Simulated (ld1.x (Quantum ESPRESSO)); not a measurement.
# A PAW potential for Se, from input to tests

Do these settings give a usable potential? It is generated, then checked for transferability, scattering, ghosts and hardness.

Program: ld1.x (Quantum ESPRESSO) 7.5. Reference atom: PBEsol, scalar-relativistic, spherical and spin-unpolarised. All values are calculated.

### Step 1. The design

Typed settings, in words:

```json
{
  "element": "selenium (Se, Z = 34)",
  "type": "PAW",
  "frozen core": "[Ar]",
  "valence charge": "16",
  "reference configuration": "3d10 4s2 4p4",
  "partial waves": "4s (bound): rcut 1.35, rcutus 1.45 bohr; 4s channel at -0.95 Ry: rcut 1.35, rcutus 1.45 bohr; 4p (bound): rcut 1.65, rcutus 1.90 bohr; 4p channel at 2.5 Ry: rcut 1.65, rcutus 1.90 bohr; 3d (bound): rcut 1.00, rcutus 1.15 bohr; 3d channel at -3.6 Ry: rcut 1.00, rcutus 1.15 bohr",
  "local potential": "all-electron potential smoothed inside 1.80 bohr (lloc = -1)",
  "core correction": "Bessel-smoothed model core inside 0.75 bohr",
  "augmentation charge": "BESSEL, radius 0.90 bohr"
}
```

An earlier all-electron run gives the scale for the radii.

All-electron outer shells of the reference configuration (PBEsol, scalar-relativistic, ld1.x):

```csv
shell,level (eV),outermost node (bohr),outermost maximum (bohr)
3s,-213.09,0.24,0.50
3p,-152.76,0.21,0.50
3d,-53.12,–,0.45
4s,-17.29,0.70,1.51
4p,-6.51,0.74,1.80
```

### Step 2. Generation

Se.in

```
 &input
   title='Se', zed=34., rel=1, dft='PBESOL', iswitch=3,
   config='[Ar] 3d10 4s2 4p4',
   nld=3, rlderiv=2.05, eminld=-6.0, emaxld=5.0, deld=0.02
 /
 &inputp
   pseudotype=3, lpaw=.true., tm=.true., lloc=-1, rcloc=1.80,
   nlcc=.true., new_core_ps=.true., rcore=0.75,
   which_augfun='BESSEL', rmatch_augfun=0.90,
   file_pseudopw='Se.UPF', file_wfcaegen='ae.wfc', file_wfcncgen='nc.wfc', file_beta='beta', file_chi='chi', file_wfcusgen='us.wfc'
 /
6
4S  1  0   2.00   0.00  1.35  1.45  0.0
4S  1  0   0.00  -0.95  1.35  1.45  0.0
4P  2  1   4.00   0.00  1.65  1.90  0.0
4P  2  1   0.00   2.50  1.65  1.90  0.0
3D  3  2  10.00   0.00  1.00  1.15  0.0
3D  3  2   0.00  -3.60  1.00  1.15  0.0
 &test
   configts(1)='3d10 4s2 4p4'
 /
```

The run is started by

```sh
$ ld1.x < Se.in > Se.out
```

The output, Se.out (without the banner and most projector matrices):

```text
     Program LD1 v.7.5
     --------------------------- All-electron run ----------------------------

     Se
     scalar relativistic calculation

     atomic number is 34.00
     dft =PBESOL   lsd =0 sic =0 latt =0  beta=0.20 tr2=1.0E-14
     Exchange-correlation= PBESOL
                           (   1   4  10   8   0   0   0)
     mesh =1211 r(mesh) =  99.34906 a.u. xmin = -7.00 dx = 0.01250
     1 Ry =  13.60569312 eV, c = 137.03599908

     n l     nl                  e(Ry)          e(Ha)          e(eV)
     1 0     1S 1( 2.00)      -918.3905      -459.1953    -12495.3394
     2 0     2S 1( 2.00)      -118.0358       -59.0179     -1605.9587
     2 1     2P 1( 6.00)      -103.8487       -51.9243     -1412.9329
     3 0     3S 1( 2.00)       -15.6618        -7.8309      -213.0903
     3 1     3P 1( 6.00)       -11.2273        -5.6137      -152.7552
     3 2     3D 1(10.00)        -3.9042        -1.9521       -53.1197
     4 0     4S 1( 2.00)        -1.2709        -0.6355       -17.2916
     4 1     4P 1( 4.00)        -0.4785        -0.2392        -6.5101

     final scf error:  7.0E-15 reached in  37 iterations

     Etot =   -4856.606378 Ry,   -2428.303189 Ha,  -66077.495998 eV

     Ekin =    4955.356302 Ry,    2477.678151 Ha,   67421.057163 eV
     Encl =  -11711.959396 Ry,   -5855.979698 Ha, -159349.325415 eV
     Eh   =    2072.227662 Ry,    1036.113831 Ha,   28194.093646 eV
     Exc  =    -172.230946 Ry,     -86.115473 Ha,   -2343.321391 eV

     normalization and overlap integrals

     s(1S/1S) =  1.000000  <r> =   0.0441  <r2> =    0.0026  r(max) =   0.0287
     s(2S/2S) =  1.000000  <r> =   0.1961  <r2> =    0.0453  r(max) =   0.1651
     s(2P/2P) =  1.000000  <r> =   0.1712  <r2> =    0.0359  r(max) =   0.1318
     s(3S/3S) =  1.000000  <r> =   0.5745  <r2> =    0.3801  r(max) =   0.5021
     s(3P/3P) =  1.000000  <r> =   0.5899  <r2> =    0.4084  r(max) =   0.5021
     s(3D/3D) =  1.000000  <r> =   0.6308  <r2> =    0.4982  r(max) =   0.4544
     s(4S/4S) =  1.000000  <r> =   1.7946  <r2> =    3.7050  r(max) =   1.5085
     s(4P/4P) =  1.000000  <r> =   2.2971  <r2> =    6.2421  r(max) =   1.7970

     ------------------------ End of All-electron run ------------------------

     --------------------- Generating PAW atomic setup --------------------

      Generating local potential from pseudized AE potential:
      Matching radius rcloc =   1.8000

      Local pseudo, rcloc= 1.820 Estimated cut-off energy=     7.47 Ry

      Computing core charge for nlcc:

       r > 0.76 : true rho core
      Core charge pseudized with two Bessel functions
      Integrated core pseudo-charge :  10.50
      Wfc-us  4S rcutus= 1.453  Estimated cut-off energy=    20.73 Ry
      Wfc-us  4S rcutus= 1.453  Estimated cut-off energy=    21.15 Ry
      Wfc-us  4P rcutus= 1.913  Estimated cut-off energy=    20.66 Ry
      Wfc-us  4P rcutus= 1.913  Estimated cut-off energy=    30.20 Ry
      Wfc-us  3D rcutus= 1.160  Estimated cut-off energy=    88.91 Ry
      Wfc-us  3D rcutus= 1.160  Estimated cut-off energy=    93.75 Ry

     Required augmentation: BESSEL   radius:    0.900000
     Suggested rho cutoff for augmentation: 121.60 Ry

     Estimated PAW energy = -398.268369 Ryd

     The PAW screened D coefficients
     1.14674     1.01800     0.00000     0.00000     0.00000     0.00000
     1.01800     0.90364     0.00000     0.00000     0.00000     0.00000
     0.00000     0.00000     0.55393     0.58623     0.00000     0.00000
     0.00000     0.00000     0.58623     0.65108     0.00000     0.00000
     0.00000     0.00000     0.00000     0.00000    -7.16613    -3.69436
     0.00000     0.00000     0.00000     0.00000    -3.69436    -1.90540

     The PAW descreened D coefficients (US)
     0.06747     0.05664     0.00000     0.00000     0.00000     0.00000
     0.05664     0.04739     0.00000     0.00000     0.00000     0.00000
     0.00000     0.00000    -0.95733    -1.05526     0.00000     0.00000
     0.00000     0.00000    -1.05526    -1.17684     0.00000     0.00000
     0.00000     0.00000     0.00000     0.00000    -2.50599    -1.23464
     0.00000     0.00000     0.00000     0.00000    -1.23464    -0.60708

     ------------------- End of pseudopotential generation -------------------

     [... the all-electron block is printed once more ...]


     Computing logarithmic derivative in   2.04912
     Computing logarithmic derivative in   2.04912
     Computing the partial wave expansion
     R is outside the sphere for l=    0 j= 0.00
     R is outside the sphere for l=    0 j= 0.00
     R is outside the sphere for l=    1 j= 0.00
     R is outside the sphere for l=    1 j= 0.00
     R is outside the sphere for l=    2 j= 0.00
     R is outside the sphere for l=    2 j= 0.00

     ---------------------- Testing the pseudopotential ----------------------

     Se
     scalar relativistic calculation

     atomic number is 34.00   valence charge is 16.00
     dft = SLA  PW   PSX  PSC   lsd =0 sic =0 latt =0  beta=0.20 tr2=1.0E-14
     mesh =1211 r(mesh) =  99.34906 xmin = -7.00 dx = 0.01250

     n l     nl             e AE (Ry)        e PS (Ry)    De AE-PS (Ry)
     3 2     3D   1(10.00)       -3.90422       -3.90421       -0.00001
     1 0     4S   1( 2.00)       -1.27091       -1.27092        0.00001
     2 1     4P   1( 4.00)       -0.47848       -0.47849        0.00000

     eps = 2.5E-15  iter =  4

     Etot =   -4856.606378 Ry,   -2428.303189 Ha,  -66077.495998 eV
     Etotps =  -398.268260 Ry,    -199.134130 Ha,   -5418.715728 eV

     Ekin =     416.666356 Ry,     208.333178 Ha,    5669.034575 eV
     Encl =    -871.810046 Ry,    -435.905023 Ha,  -11861.579941 eV
     Ehrt =     229.106366 Ry,     114.553183 Ha,    3117.150903 eV
     Ecxc =    -172.230936 Ry,     -86.115468 Ha,   -2343.321265 eV
     (Ecc =     -29.164303 Ry,     -14.582152 Ha,    -396.800560 eV)

     ---------------------- End of pseudopotential test ----------------------
```

It took 3.2 s on 1 thread of Neoverse-V1, shared host. This counts the later configuration tests of the new file too.

Partial waves on a coarse radial grid (AE all-electron, PS pseudo):

```csv
r (bohr),3d AE,3d PS
0.095,0.1943,0.0063
0.190,0.6581,0.0471
0.285,1.0308,0.1427
0.380,1.2154,0.2908
0.475,1.2476,0.4663
0.570,1.1873,0.6315
0.665,1.0809,0.7495
0.760,0.9572,0.7981
0.855,0.8324,0.7764
0.950,0.7149,0.7036
1.045,0.6086,0.6082
1.140,0.5150,0.5150
1.235,0.4337,0.4337
1.330,0.3641,0.3641
1.425,0.3049,0.3049
1.520,0.2548,0.2548
1.615,0.2126,0.2126
1.710,0.1770,0.1770
1.805,0.1473,0.1473
1.900,0.1224,0.1224
1.995,0.1017,0.1017
2.090,0.0844,0.0844
2.185,0.0700,0.0700
2.280,0.0580,0.0580
2.375,0.0481,0.0481
2.470,0.0398,0.0398
```

### Step 3. Testing the new file in other configurations

Se.test.in

```
 &input
   title='Se', zed=34., rel=1, dft='PBESOL', iswitch=2,
   config='[Ar] 3d10 4s2 4p4'
 /
 &test
   file_pseudo='Se.UPF', nconf=8,
   configts(1)='3d10 4s2 4p4',
   configts(2)='3d10 4s2 4p3',
   configts(3)='3d10 4s2 4p2',
   configts(4)='3d10 4s2 4p1',
   configts(5)='3d9 4s2 4p4',
   configts(6)='3d9 4s2 4p5',
   configts(7)='3d10 4s1 4p5',
   configts(8)='3d10 4s0 4p6'
 /
```

The run is started by

```sh
$ ld1.x < Se.test.in > Se.test.out
```

Se.test.out, the pseudopotential blocks, each with the warnings that came before it:

```text
     ---------------------- Testing the pseudopotential ----------------------

     Se
     scalar relativistic calculation

     atomic number is 34.00   valence charge is 16.00
     dft =SLA  PW   PSX  PSC   lsd =0 sic =0 latt =0  beta=0.20 tr2=1.0E-14
     mesh =1211 r(mesh) =  99.34906 xmin = -7.00 dx = 0.01250

     n l     nl             e AE (Ry)        e PS (Ry)    De AE-PS (Ry)
     3 2     3D   1(10.00)       -3.90422       -3.90421       -0.00001
     1 0     4S   1( 2.00)       -1.27091       -1.27092        0.00001
     2 1     4P   1( 4.00)       -0.47848       -0.47849        0.00000

     eps = 2.5E-15  iter =  4

     Etot =   -4856.606378 Ry,   -2428.303189 Ha,  -66077.495998 eV
     Etotps =  -398.268260 Ry,    -199.134130 Ha,   -5418.715728 eV

     Ekin =     416.666356 Ry,     208.333178 Ha,    5669.034575 eV
     Encl =    -871.810046 Ry,    -435.905023 Ha,  -11861.579941 eV
     Ehrt =     229.106366 Ry,     114.553183 Ha,    3117.150903 eV
     Ecxc =    -172.230936 Ry,     -86.115468 Ha,   -2343.321265 eV
     (Ecc =     -29.164303 Ry,     -14.582152 Ha,    -396.800560 eV)

     ---------------------- End of pseudopotential test ----------------------

     ---------------------- Testing the pseudopotential ----------------------

     Se
     [...]
     n l     nl             e AE (Ry)        e PS (Ry)    De AE-PS (Ry)
     3 2     3D   1(10.00)       -4.67523       -4.67650        0.00127
     1 0     4S   1( 2.00)       -1.97535       -1.97537        0.00002
     2 1     4P   1( 3.00)       -1.13318       -1.13317       -0.00002

     eps = 1.6E-15  iter =  9

     Etot =   -4855.808946 Ry,   -2427.904473 Ha,  -66066.646386 eV
     Etotps =  -397.470706 Ry,    -198.735353 Ha,   -5407.864455 eV
     dEtot_ae =       0.797432 Ry
     dEtot_ps =       0.797554 Ry,   Delta E=      -0.000122 Ry

     [...]
     ---------------------- End of pseudopotential test ----------------------

     ---------------------- Testing the pseudopotential ----------------------

     Se
     [...]
     n l     nl             e AE (Ry)        e PS (Ry)    De AE-PS (Ry)
     3 2     3D   1(10.00)       -5.57281       -5.57671        0.00390
     1 0     4S   1( 2.00)       -2.76859       -2.76873        0.00014
     2 1     4P   1( 2.00)       -1.87353       -1.87355        0.00003

     eps = 2.8E-15  iter =  9

     Etot =   -4854.311980 Ry,   -2427.155990 Ha,  -66046.279128 eV
     Etotps =  -395.973513 Ry,    -197.986757 Ha,   -5387.494103 eV
     dEtot_ae =       2.294398 Ry
     dEtot_ps =       2.294747 Ry,   Delta E=      -0.000349 Ry

     [...]
     ---------------------- End of pseudopotential test ----------------------

     ---------------------- Testing the pseudopotential ----------------------

     Se
     [...]
     n l     nl             e AE (Ry)        e PS (Ry)    De AE-PS (Ry)
     3 2     3D   1(10.00)       -6.57481       -6.58315        0.00833  !
     1 0     4S   1( 2.00)       -3.62854       -3.62903        0.00049
     2 1     4P   1( 1.00)       -2.67908       -2.67933        0.00025

     eps = 2.0E-15  iter =  9

     Etot =   -4852.040763 Ry,   -2426.020381 Ha,  -66015.377641 eV
     Etotps =  -393.701825 Ry,    -196.850912 Ha,   -5356.586210 eV
     dEtot_ae =       4.565615 Ry
     dEtot_ps =       4.566435 Ry,   Delta E=      -0.000820 Ry

     [...]
     ---------------------- End of pseudopotential test ----------------------

     Warning: n=3, l=2 expected 0 nodes, found 1
     ---------------------- Testing the pseudopotential ----------------------

     Se
     [...]
     n l     nl             e AE (Ry)        e PS (Ry)    De AE-PS (Ry)
     3 2     3D   1( 9.00)       -5.56116       -5.62055        0.05940  !
     1 0     4S   1( 2.00)       -2.17689       -2.17790        0.00101
     2 1     4P   1( 4.00)       -1.26855       -1.27195        0.00341

     eps = 5.6E-15  iter = 10

     Etot =   -4851.896025 Ry,   -2425.948012 Ha,  -66013.408376 eV
     Etotps =  -393.526955 Ry,    -196.763478 Ha,   -5354.206992 eV
     dEtot_ae =       4.710353 Ry
     dEtot_ps =       4.741305 Ry,   Delta E=      -0.030951 Ry

     [...]
     ---------------------- End of pseudopotential test ----------------------

     ---------------------- Testing the pseudopotential ----------------------

     Se
     [...]
     n l     nl             e AE (Ry)        e PS (Ry)    De AE-PS (Ry)
     3 2     3D   1( 9.00)       -4.75091       -4.80468        0.05377  !
     1 0     4S   1( 2.00)       -1.43493       -1.43417       -0.00076
     2 1     4P   1( 5.00)       -0.57243       -0.57400        0.00157

     eps = 1.3E-15  iter = 10

     Etot =   -4852.808566 Ry,   -2426.404283 Ha,  -66025.824135 eV
     Etotps =  -394.442116 Ry,    -197.221058 Ha,   -5366.658388 eV
     dEtot_ae =       3.797812 Ry
     dEtot_ps =       3.826144 Ry,   Delta E=      -0.028332 Ry

     [...]
     ---------------------- End of pseudopotential test ----------------------

     ---------------------- Testing the pseudopotential ----------------------

     Se
     [...]
     n l     nl             e AE (Ry)        e PS (Ry)    De AE-PS (Ry)
     3 2     3D   1(10.00)       -4.02104       -4.02024       -0.00080
     1 0     4S   1( 1.00)       -1.33172       -1.33173        0.00001
     2 1     4P   1( 5.00)       -0.52374       -0.52376        0.00003

     eps = 4.7E-15  iter = 11

     Etot =   -4855.806121 Ry,   -2427.903061 Ha,  -66066.607952 eV
     Etotps =  -397.467952 Ry,    -198.733976 Ha,   -5407.826975 eV
     dEtot_ae =       0.800257 Ry
     dEtot_ps =       0.800309 Ry,   Delta E=      -0.000052 Ry

     [...]
     ---------------------- End of pseudopotential test ----------------------

     ---------------------- Testing the pseudopotential ----------------------

     Se
     [...]
     n l     nl             e AE (Ry)        e PS (Ry)    De AE-PS (Ry)
     3 2     3D   1(10.00)       -4.13259       -4.13062       -0.00197
     1 0     4S   1( 0.00)       -1.38847       -1.38847       -0.00000
     2 1     4P   1( 6.00)       -0.56610       -0.56614        0.00005

     eps = 3.4E-15  iter = 13

     Etot =   -4854.990904 Ry,   -2427.495452 Ha,  -66055.516356 eV
     Etotps =  -396.652710 Ry,    -198.326355 Ha,   -5396.735050 eV
     dEtot_ae =       1.615474 Ry
     dEtot_ps =       1.615550 Ry,   Delta E=      -0.000076 Ry

     [...]
     ---------------------- End of pseudopotential test ----------------------
```

Excitation and ionisation energies from 3d10 4s2 4p4, with the error of the potential. A star marks tests that logged a warning. The frozen-core shift comes from a second all-electron run, not shown, with the core orbitals held at their reference shape; it is that run's ΔE less the relaxed one.

| valence configuration | charge | ΔE all-electron (eV) | error AE − PS (meV) | frozen-core shift (meV) |
| --- | --- | --- | --- | --- |
| 3d10 4s2 4p3 | +1 | 10.850 | -1.7 | +1.2 |
| 3d10 4s2 4p2 | +2 | 31.217 | -4.7 | +4.1 |
| 3d10 4s2 4p1 | +3 | 62.118 | -11 | +11 |
| 3d9 4s2 4p4 * | +1 | 64.088 | -421 | +409 |
| 3d9 4s2 4p5 | 0 | 51.672 | -385 | +395 |
| 3d10 4s1 4p5 | 0 | 10.888 | -0.7 | +0.6 |
| 3d10 4s0 4p6 | 0 | 21.980 | -1.0 | +1.9 |

### Step 4. Logarithmic derivatives

Taken from the files of the generation run. The phase is arctan(r·u′/u) with u = r·R, unwrapped, with energies in Ry. A pole is an energy at which the radial function vanishes at the test radius. The pseudo phase is shifted by a multiple of π to meet the all-electron one at the reference energy. Levels narrower than the energy grid can be missing from the poles. The last column is the largest difference on the grid between −1 and +1 Ry.

```tsv
channel	radius (bohr)	reference (Ry)	poles AE	poles PS	window around the reference with phases within 0.05 rad (Ry)	largest difference near zero (rad)
s	2.05	-1.27	0.66	0.66	below 3.8	0.001
p	2.05	-0.48	2.24	2.24	the whole range	0.000
d	2.05	-3.90	-3.87, 4.93	-3.87	the whole range	0.006
```

Phases (rad) along the scan:

```
E (Ry)    d AE    d PS    s AE    s PS
 -6.00   1.368   1.368   1.327   1.327
 -5.48   1.357   1.357   1.308   1.308
 -4.96   1.342   1.342   1.285   1.285
 -4.44   1.315   1.315   1.253   1.253
 -3.92  -0.981  -0.981   1.209   1.209
 -3.40  -1.795  -1.795   1.142   1.141
 -2.88  -1.829  -1.829   1.025   1.024
 -2.36  -1.857  -1.857   0.778   0.778
 -1.84  -1.891  -1.891   0.133   0.132
 -1.32  -1.933  -1.933  -0.813  -0.813
 -0.80  -1.992  -1.992  -1.243  -1.243
 -0.28  -2.082  -2.082  -1.421  -1.421
  0.24  -2.234  -2.232  -1.518  -1.518
  0.76  -2.528  -2.522  -1.581  -1.582
  1.28  -3.120  -3.102  -1.629  -1.631
  1.80  -3.829  -3.806  -1.671  -1.673
  2.32  -4.231  -4.214  -1.710  -1.714
  2.84  -4.429  -4.416  -1.750  -1.760
  3.36  -4.542  -4.531  -1.797  -1.820
  3.88  -4.616  -4.604  -1.856  -1.918
  4.40  -4.669  -4.657  -1.936  -2.221
  4.92  -4.712  -4.699  -2.061  -4.432
```

### Step 5. Cutoff and ghost test in a Bessel basis

This step uses the generator's waves and projectors in a separate script. Basis: spherical Bessel functions vanishing at 20 bohr, q² up to the cutoff; potential fixed at the reference.

All-electron valence levels (Ry): 4s -1.2709, 4p -0.4785, 3d -3.9042. The lowest levels of each channel (Ry) by cutoff; the last column sums, over occupied levels, occupation times the distance from the level at 400 Ry. A positive value at high cutoff is not a bound level.

```csv
cutoff (Ry),s #1,p #1,d #1,f #1,Σ f·Δε (mRy)
8,-1.2263,-0.4637,0.0655,0.1161,39846.8
15,-1.2640,-0.4778,-0.0091,0.1161,38968.5
21,-1.2704,-0.4785,-0.8262,0.1161,30782.7
35,-1.2708,-0.4786,-2.8969,0.1161,10074.2
50,-1.2710,-0.4786,-3.7535,0.1161,1507.9
60,-1.2710,-0.4786,-3.8637,0.1161,405.7
90,-1.2711,-0.4786,-3.9027,0.1161,15.6
110,-1.2711,-0.4786,-3.9033,0.1161,9.9
120,-1.2711,-0.4786,-3.9037,0.1161,5.2
160,-1.2711,-0.4786,-3.9041,0.1161,1.5
180,-1.2711,-0.4786,-3.9042,0.1161,0.9
230,-1.2711,-0.4786,-3.9042,0.1161,0.3
400,-1.2711,-0.4786,-3.9043,0.1161,0.0
```

The sum stays within 10 mRy from 110 Ry and within 1 mRy from 180 Ry. The sum leaves out empty levels, which can need more. Ghost test: no level below the all-electron spectrum of its channel (s, p, d, f tested).

### Step 6. Results

| quantity | value |
| --- | --- |
| cutoffs for 10 and 1 mRy, occupied levels | 110 Ry and 180 Ry |
| bound ghosts | none found |
| largest test error (AE − PS) | -421 meV, for 3d9 4s2 4p4 (this test logged a warning) |
| largest phase difference near zero energy, channels read | 0.006 rad |
| lowest eigenvalue of the overlap (Bessel basis) | 0.453 (s) |

What this shows: By total energies transferability is poor: the largest error is 421 meV on 64.1 eV, for 3d9 4s2 4p4. That test lies far up in energy; among those under 40 eV, nearer to bonding, the largest error is 4.7 meV. Freezing the core accounts for most of it. The potential is hard: the looser tolerance needs 110 Ry. The slowest occupied level is 3d: taken alone it needs 110 Ry to come within 1 mRy, against 21 Ry for 4s. It is free of bound ghosts as far as tested. Near zero energy the phases of the channels with partial waves agree within 0.006 rad. These are tests on the free atom; a crystal test is still owed.
